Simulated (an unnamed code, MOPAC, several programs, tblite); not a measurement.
Energy against volume for an ordered 4-atom cell of NaTlS₂ on the zincblende lattice (P-4m2), at fixed shape and fractional coordinates, computed by several methods (PBE and r2SCAN, where shown, with plane waves in the unnamed code); the cell shown is that of r2SCAN. With free coordinates or axes held, a curve is too stiff, and on another method's shape its minimum isn't the method's own volume. It is tetragonal, P-4m2 (No. 115); a = 4.104 Å, c = 6.639 Å in the conventional setting, 27.96 Å³ an atom. Na has 4 S at 2.73 Å; S has 2 Tl at 2.55 Å and 2 Na at 2.73 Å; Tl has 4 S at 2.55 Å. The calculation is spin-unpolarised, and the structure need not be a phase that has been made. Energies count from each curve's lowest point; fits are third-order Birch-Murnaghan.

Space group P-4m2 (No. 115). a = 4.104 Å, b = 4.104 Å, c = 6.639 Å, α = 90.00°, β = 90.00°, γ = 90.00°
```tsv
atom	site	symmetry	x	y	z
Na	1a	-4m2	0.0000	0.0000	0.0000
S	2g	2mm.	0.0000	0.5000	0.2709
Tl	1c	-4m2	0.5000	0.5000	0.5000
```

GFN2-xTB (tblite), on the shape of the cell shown, as a cluster of 32 atoms at the zone centre:
```csv
V (Å³/atom),E (meV/atom)
24.606,74.23
26.284,39.15
27.961,22.06
29.639,0.00
31.317,8.14
```
This method gives a far smaller gap than DFT in a full basis, or none.
The points scatter about a smooth fit, a numerical artefact, so no fit is quoted.

Q: GFN1-xTB (tblite), on the shape of the cell shown, as a cluster of 32 atoms at the zone centre, gives
```csv
V (Å³/atom),E (meV/atom)
24.606,122.23
26.284,49.53
27.961,12.14
29.639,0.00
31.317,7.54
```
This method gives a far smaller gap than DFT in a full basis, or none.
What equilibrium volume and bulk modulus follow?

A: V₀ = 29.75 Å³ an atom and B₀ = 32 GPa.

Q: PBE, on the shape of its own relaxed cell, gives
```csv
V (Å³/atom),E (meV/atom)
27.170,13.33
28.037,3.13
28.904,0.00
29.771,2.78
30.638,10.52
```
What equilibrium volume and bulk modulus follow?

A: V₀ = 28.90 Å³ an atom and B₀ = 36 GPa.

PM7 (MOPAC), on the shape of the cell shown, as a cluster of 32 atoms at the zone centre:
```csv
V (Å³/atom),E (meV/atom)
24.606,0.00
26.284,236.94
27.961,479.45
29.639,605.54
31.317,739.52
```
The lowest point is an end point, so the minimum isn't bracketed.

Q: r2SCAN, on the shape of its own relaxed cell, gives
```tsv
V (Å³/atom)	E (meV/atom)
26.284	14.91
27.122	3.50
27.961	0.00
28.800	3.14
29.639	11.86
```
What equilibrium volume and bulk modulus follow?

A: V₀ = 27.96 Å³ an atom and B₀ = 42 GPa.

Spin-orbit coupling is left out; in compounds of Pb, Bi, Tl or Hg it can lower a gap by up to about 1 eV, split its edges or invert the bands.

Wall times, where recorded: PBE single point in the unnamed code (5 runs, 4 atoms), 6.1 to 6.4 s each on 2 threads; r2SCAN single point in the unnamed code (5 runs, 4 atoms), 12 to 16 s each on 2 threads. They ran on Arm Neoverse N1. The hosts were shared, and the unnamed code was a development build.
